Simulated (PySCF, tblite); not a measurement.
# C7H23N2Si4+, a complex of two parts: infrared bands, NMR shifts, interaction energy and core binding energies, part 2 of 4

tblite 0.8.0 and PySCF 2.14.0. Atoms count from 0, parts from 1.

## 4. NMR shieldings: PBE0/pcSseg-1

The job: settings as JSON, then the geometry in Å.

```
{"job": {"kind": "nmr", "xc": "PBE0", "basis": "pcSseg-1"}, "charge": 1, "multiplicity": 1, "parts": [{"atoms": "0-19", "charge": 0, "multiplicity": 1}, {"atoms": "20-35", "charge": 1, "multiplicity": 1}]}
C      0.566982    -2.711410    -0.946832
Si     0.530072    -0.963556    -1.699631
Si    -0.066585     0.550983    -0.008143
C     -0.084228     2.267405    -0.860243
Si     1.719939     0.596823     1.515098
Si    -2.176266     0.134659     0.928671
H      1.261377    -2.773825    -0.113704
H      0.832483    -3.483027    -1.662476
H     -0.415678    -2.964009    -0.563103
H     -0.225508    -1.066263    -2.952581
H      1.928220    -0.759617    -2.200225
H     -0.293804     3.057417    -0.144760
H     -0.850731     2.319039    -1.628194
H      0.865409     2.502352    -1.333298
H      2.802557     1.517581     1.120527
H      2.406835    -0.716283     1.517341
H      1.416573     0.898722     2.907447
H     -2.556641     1.166759     1.890443
H     -2.125341    -1.154244     1.623323
H     -3.201859     0.052928    -0.110852
C      3.376696    -3.414608    -3.548133
N      3.898471    -2.849826    -2.333951
C      3.935593    -3.453928    -1.116729
C      4.454292    -2.556725    -0.232679
N      4.725989    -1.417184    -0.925562
C      5.283745    -0.216321    -0.367897
C      4.370840    -1.612871    -2.191656
H      4.057029    -3.224687    -4.377385
H      3.252711    -4.488354    -3.427851
H      2.407156    -2.967726    -3.778278
H      3.606299    -4.461023    -0.961791
H      4.648108    -2.651422     0.816049
H      4.554241     0.264265     0.287636
H      5.554052     0.470718    -1.166272
H      6.172775    -0.456834     0.214864
H      4.471853    -0.895846    -2.983091
```

Level: GIAO PBE0/pcSseg-1 NMR shielding, non-relativistic, gas phase.

The program printed:

```text
coarse grid: 30488 points
cycle   1  E = -1546.6510133382  dE =  1.462e+00  |g| = 5.468e-01  |ddm| = 5.193e+00
cycle   2  E = -1546.6181527810  dE =  3.286e-02  |g| = 6.637e-01  |ddm| = 1.136e+00
cycle   3  E = -1546.7279734531  dE = -1.098e-01  |g| = 7.716e-02  |ddm| = 6.189e-01
cycle   4  E = -1546.7288958803  dE = -9.224e-04  |g| = 4.554e-02  |ddm| = 1.028e-01
cycle   5  E = -1546.7294198627  dE = -5.240e-04  |g| = 7.241e-03  |ddm| = 4.516e-02
cycle   6  E = -1546.7294308623  dE = -1.100e-05  |g| = 2.844e-03  |ddm| = 9.004e-03
cycle   7  E = -1546.7294326538  dE = -1.792e-06  |g| = 5.972e-04  |ddm| = 2.524e-03
final grid: 271704 points
cycle   8  E = -1546.7977693732  dE = -8.139e-05  |g| = 1.000e-02  |ddm| = 4.864e-02
cycle   9  E = -1546.7977618975  dE =  7.476e-06  |g| = 1.155e-02  |ddm| = 1.790e-02
cycle  10  E = -1546.7977941753  dE = -3.228e-05  |g| = 1.463e-03  |ddm| = 9.545e-03
cycle  11  E = -1546.7977945876  dE = -4.123e-07  |g| = 4.595e-04  |ddm| = 1.242e-03
cycle  12  E = -1546.7977946251  dE = -3.752e-08  |g| = 2.026e-04  |ddm| = 4.646e-04
cycle  13  E = -1546.7977946339  dE = -8.829e-09  |g| = 4.179e-05  |ddm| = 1.620e-04
cycle  14  E = -1546.7977946343  dE = -3.342e-10  |g| = 1.503e-05  |ddm| = 4.264e-05
converged SCF energy = -1546.7977946343

GIAO shielding tensors (ppm)
atom      isotropic    diamagn.    paramagn.     s11        s22        s33       span
  0 C      192.440     264.013     -71.574    184.449    193.054    199.816     15.367
  1 Si     413.978     890.121    -476.143    381.982    400.497    459.456     77.474
  2 Si     447.450     887.841    -440.391    419.658    430.319    492.373     72.716
  3 C      192.394     255.547     -63.154    189.169    191.729    196.283      7.114
  4 Si     456.239     886.819    -430.580    426.821    455.223    486.673     59.852
  5 Si     458.435     883.672    -425.238    440.711    461.485    473.108     32.396
  6 H       32.430      43.644     -11.213     29.218     30.634     37.438      8.220
  7 H       32.088      38.808      -6.720     27.113     30.330     38.822     11.709
  8 H       31.602      38.004      -6.402     25.501     29.846     39.458     13.957
  9 H       27.479      35.865      -8.386     23.774     25.803     32.860      9.086
 10 H       28.947      45.580     -16.633     24.844     26.422     35.577     10.733
 11 H       31.151      33.277      -2.126     25.977     28.057     39.418     13.441
 12 H       31.243      33.909      -2.666     26.177     28.244     39.309     13.133
 13 H       31.522      35.274      -3.752     25.912     30.149     38.505     12.593
 14 H       28.183      35.321      -7.137     24.989     26.981     32.580      7.591
 15 H       28.640      39.288     -10.648     25.133     27.198     33.589      8.456
 16 H       27.870      32.815      -4.945     23.682     25.479     34.450     10.768
 17 H       27.885      31.418      -3.533     23.928     25.537     34.190     10.262
 18 H       28.120      32.633      -4.513     24.033     26.986     33.342      9.309
 19 H       27.909      31.844      -3.935     23.983     25.868     33.875      9.893
 20 C      150.409     242.934     -92.525    128.964    132.849    189.413     60.449
 21 N       65.604     338.476    -272.872    -43.434     51.591    188.655    232.089
 22 C       53.470     258.422    -204.952    -21.776     51.331    130.853    152.630
 23 C       56.942     252.531    -195.589    -16.589     51.022    136.394    152.983
 24 N       61.167     333.972    -272.805    -50.456     45.873    188.083    238.538
 25 C      149.717     247.263     -97.546    127.201    134.893    187.058     59.857
 26 C       45.163     259.010    -213.847     -8.653     30.332    113.809    122.462
 27 H       27.505      20.449       7.056     22.521     25.381     34.613     12.092
 28 H       27.672      24.010       3.661     23.229     25.945     33.841     10.612
 29 H       27.514      33.824      -6.310     22.687     27.424     32.431      9.744
 30 H       24.463      32.153      -7.690     22.276     24.943     26.169      3.894
 31 H       24.340      31.351      -7.011     21.952     25.015     26.053      4.101
 32 H       26.954      36.066      -9.112     21.146     25.711     34.004     12.858
 33 H       27.785      28.416      -0.631     23.530     26.319     33.507      9.976
 34 H       27.574      22.565       5.008     22.968     25.215     34.538     11.569
 35 H       24.007      34.860     -10.853     20.948     25.104     25.970      5.023

== part 1 alone, relaxed ==
coarse grid: 17352 points
cycle   1  E = -1241.8860660835  dE = -1.596e-01  |g| = 4.321e-01  |ddm| = 3.814e+00
cycle   2  E = -1241.8700048514  dE =  1.606e-02  |g| = 4.893e-01  |ddm| = 7.497e-01
cycle   3  E = -1241.9341224582  dE = -6.412e-02  |g| = 2.652e-02  |ddm| = 4.428e-01
cycle   4  E = -1241.9343003185  dE = -1.779e-04  |g| = 1.039e-02  |ddm| = 4.771e-02
cycle   5  E = -1241.9343289579  dE = -2.864e-05  |g| = 4.486e-03  |ddm| = 1.979e-02
cycle   6  E = -1241.9343343889  dE = -5.431e-06  |g| = 4.253e-04  |ddm| = 4.525e-03
final grid: 145328 points
cycle   7  E = -1241.9664286139  dE = -2.160e-05  |g| = 6.625e-03  |ddm| = 2.094e-02
cycle   8  E = -1241.9664239303  dE =  4.684e-06  |g| = 7.730e-03  |ddm| = 1.162e-02
cycle   9  E = -1241.9664393618  dE = -1.543e-05  |g| = 3.616e-04  |ddm| = 6.506e-03
cycle  10  E = -1241.9664393824  dE = -2.056e-08  |g| = 1.068e-04  |ddm| = 4.608e-04
cycle  11  E = -1241.9664393853  dE = -2.990e-09  |g| = 3.768e-05  |ddm| = 1.640e-04
cycle  12  E = -1241.9664393857  dE = -3.824e-10  |g| = 7.023e-06  |ddm| = 4.577e-05
converged SCF energy = -1241.9664393857

GIAO shielding tensors (ppm)
atom      isotropic    diamagn.    paramagn.     s11        s22        s33       span
  0 C      195.094     253.790     -58.696    188.200    197.856    199.226     11.026
  1 Si     417.108     881.438    -464.330    393.315    397.954    460.055     66.740
  2 Si     445.630     883.130    -437.500    423.246    425.800    487.844     64.599
  3 C      192.969     252.242     -59.273    192.292    193.071    193.544      1.252
  4 Si     459.870     881.222    -421.352    437.217    457.179    485.215     47.998
  5 Si     459.780     881.224    -421.444    437.045    457.042    485.252     48.208
  6 H       31.696      32.149      -0.454     26.468     30.576     38.043     11.574
  7 H       31.373      28.363       3.010     26.081     27.671     40.368     14.287
  8 H       31.701      32.144      -0.443     26.481     30.577     38.044     11.563
  9 H       27.586      30.497      -2.911     24.181     25.773     32.804      8.623
 10 H       27.585      30.495      -2.910     24.179     25.771     32.805      8.625
 11 H       31.438      30.872       0.566     26.293     28.803     39.218     12.924
 12 H       31.431      31.307       0.124     26.317     28.913     39.062     12.745
 13 H       31.435      31.313       0.122     26.318     28.916     39.070     12.752
 14 H       28.138      29.927      -1.789     24.584     25.893     33.938      9.354
 15 H       28.219      30.136      -1.917     24.499     26.472     33.687      9.187
 16 H       28.151      29.829      -1.678     24.487     25.929     34.037      9.550
 17 H       28.152      29.834      -1.682     24.499     25.920     34.039      9.540
 18 H       28.222      30.132      -1.910     24.523     26.442     33.700      9.177
 19 H       28.137      29.932      -1.795     24.571     25.912     33.928      9.358

== part 2 alone, relaxed ==
coarse grid: 13136 points
cycle   1  E = -304.7650913341  dE =  1.584e+00  |g| = 3.258e-01  |ddm| = 3.473e+00
cycle   2  E = -304.7487867917  dE =  1.630e-02  |g| = 4.346e-01  |ddm| = 6.512e-01
cycle   3  E = -304.7913242018  dE = -4.254e-02  |g| = 4.854e-02  |ddm| = 3.456e-01
cycle   4  E = -304.7917257922  dE = -4.016e-04  |g| = 2.767e-02  |ddm| = 5.885e-02
cycle   5  E = -304.7918996242  dE = -1.738e-04  |g| = 5.995e-03  |ddm| = 2.346e-02
cycle   6  E = -304.7919065468  dE = -6.923e-06  |g| = 1.863e-03  |ddm| = 4.868e-03
final grid: 126376 points
cycle   7  E = -304.8291163411  dE = -4.143e-05  |g| = 6.406e-03  |ddm| = 2.675e-02
cycle   8  E = -304.8291179133  dE = -1.572e-06  |g| = 5.984e-03  |ddm| = 1.030e-02
cycle   9  E = -304.8291270443  dE = -9.131e-06  |g| = 6.524e-04  |ddm| = 5.128e-03
cycle  10  E = -304.8291271273  dE = -8.299e-08  |g| = 2.385e-04  |ddm| = 6.217e-04
cycle  11  E = -304.8291271394  dE = -1.213e-08  |g| = 3.815e-05  |ddm| = 1.727e-04
cycle  12  E = -304.8291271396  dE = -1.917e-10  |g| = 2.338e-05  |ddm| = 4.314e-05
converged SCF energy = -304.8291271396

GIAO shielding tensors (ppm)
atom      isotropic    diamagn.    paramagn.     s11        s22        s33       span
  0 C      150.361     242.837     -92.476    128.087    133.335    189.661     61.574
  1 N       62.242     336.781    -274.539    -47.466     47.959    186.232    233.698
  2 C       54.643     254.370    -199.726    -19.514     49.703    133.741    153.255
  3 C       54.555     254.379    -199.824    -19.618     49.806    133.479    153.096
  4 N       62.405     336.774    -274.369    -47.212     48.180    186.247    233.459
  5 C      150.343     242.839     -92.496    128.114    133.227    189.688     61.574
  6 C       47.132     256.510    -209.377     -4.676     38.510    107.563    112.239
  7 H       27.630      27.703      -0.073     22.645     26.830     33.416     10.772
  8 H       27.421      26.740       0.681     22.954     25.230     34.079     11.124
  9 H       27.410      26.715       0.695     22.880     25.330     34.021     11.141
 10 H       24.101      30.952      -6.850     20.547     25.317     26.440      5.892
 11 H       24.105      30.960      -6.855     20.557     25.318     26.440      5.883
 12 H       27.406      26.740       0.666     22.742     25.556     33.919     11.177
 13 H       27.616      27.680      -0.064     22.633     26.796     33.419     10.785
 14 H       27.433      26.728       0.704     23.129     25.000     34.170     11.041
 15 H       24.067      32.989      -8.921     19.995     25.659     26.548      6.553
```

It took 3.5 min on 1 thread of AMD EPYC 7R43, shared host; peak memory 2.5 GiB.

The references, computed at this level on geometries of the same kind, shield at (ppm): $^{1}$H TMS 31.72, $^{13}$C TMS 186.9, $^{29}$Si TMS 349.2, $^{15}$N NH3 267.7. Their shielding less the atom's gives the shift. The references are single molecules in the gas phase, so shifts against H2O, NH3, PH3, H3PO4 or CFCl3 are not on the usual liquid scales and can be off by tens of ppm.

```
atoms                            environment  σ (ppm)  δ (ppm)
  C26                carbon bonded to 2 N, H     45.2    141.8
  C22               carbon bonded to C, N, H     53.5    133.5
  C23               carbon bonded to C, N, H     56.9    130.0
  C25                carbon bonded to N, 3 H    149.7     37.2
  C20                carbon bonded to N, 3 H    150.4     36.5
   C3               carbon bonded to Si, 3 H    192.4     -5.5
   C0               carbon bonded to Si, 3 H    192.4     -5.5
  H35     hydrogen on a carbon bonded to 2 N    24.01     7.71
  H31    hydrogen on a carbon bonded to C, N    24.34     7.38
  H30    hydrogen on a carbon bonded to C, N    24.46     7.25
  H32       hydrogen on a carbon bonded to N    26.95     4.76
   H9  hydrogen on a silicon bonded to C, Si    27.48     4.24
  H27       hydrogen on a carbon bonded to N    27.50     4.21
  H29       hydrogen on a carbon bonded to N    27.51     4.20
  H34       hydrogen on a carbon bonded to N    27.57     4.14
  H28       hydrogen on a carbon bonded to N    27.67     4.05
  H33       hydrogen on a carbon bonded to N    27.79     3.93
  H16     hydrogen on a silicon bonded to Si    27.87     3.85
  H17     hydrogen on a silicon bonded to Si    27.89     3.83
  H19     hydrogen on a silicon bonded to Si    27.91     3.81
  H18     hydrogen on a silicon bonded to Si    28.12     3.60
  H14     hydrogen on a silicon bonded to Si    28.18     3.53
  H15     hydrogen on a silicon bonded to Si    28.64     3.08
  H10  hydrogen on a silicon bonded to C, Si    28.95     2.77
  H11      hydrogen on a carbon bonded to Si    31.15     0.57
  H12      hydrogen on a carbon bonded to Si    31.24     0.47
  H13      hydrogen on a carbon bonded to Si    31.52     0.20
   H8      hydrogen on a carbon bonded to Si    31.60     0.12
   H7      hydrogen on a carbon bonded to Si    32.09    -0.37
   H6      hydrogen on a carbon bonded to Si    32.43    -0.71
  Si1           silicon bonded to C, Si, 2 H    414.0    -64.8
  Si2              silicon bonded to C, 3 Si    447.4    -98.3
  Si4              silicon bonded to Si, 3 H    456.2   -107.1
  Si5              silicon bonded to Si, 3 H    458.4   -109.3
  N24                 nitrogen bonded to 3 C     61.2    206.6
  N21                 nitrogen bonded to 3 C     65.6    202.1
```

The run also stored atomic charges by several schemes (e):

```
atoms  Mulliken    IAO  Hirshfeld  ESP fit
   C0     -0.63  -0.70      -0.22    -0.66
  Si1      0.39   0.46       0.23     0.42
  Si2     -0.22   0.19       0.14     0.14
   C3     -0.56  -0.67      -0.21    -0.67
  Si4      0.27   0.29       0.21     0.25
  Si5      0.33   0.32       0.23     0.26
  C20     -0.06  -0.32      -0.02    -0.44
  N21     -0.57  -0.01       0.04     0.24
  C22      0.13  -0.08       0.03    -0.23
  C23      0.14  -0.08       0.02    -0.15
  N24     -0.57  -0.01       0.04     0.17
  C25     -0.05  -0.32      -0.03    -0.41
  C26      0.48   0.07       0.11    -0.10
```

Mayer bond orders: C0–Si1 0.93, Si1–Si2 0.90, Si2–C3 0.96, Si2–Si4 0.85, Si2–Si5 0.88, C20–N21 0.88, N21–C22 1.14, C22–C23 1.60, C23–N24 1.14, N24–C25 0.88, N24–C26 1.26, C26–N21 1.26.

Ring of atoms N21, C22, C23, N24, C26: NICS(0) -13.9, NICS(1) -10.5, NICS(1)zz -30.3 ppm (means of both faces).

Against the parts alone, each relaxed by itself:

```
atom  σ alone (ppm)  σ in the cluster  shift on binding (ppm)
 Si4         459.87            456.24                   +3.63
 N21          62.24             65.60                   -3.36
 Si1         417.11            413.98                   +3.13
  C0         195.09            192.44                   +2.65
 C23          54.56             56.94                   -2.39
 H10          27.59             28.95                   -1.36
  H6          31.70             32.43                   -0.73
  H7          31.37             32.09                   -0.72
 H32          27.41             26.95                   +0.45
```

(Part 2 of 4 ends here.)
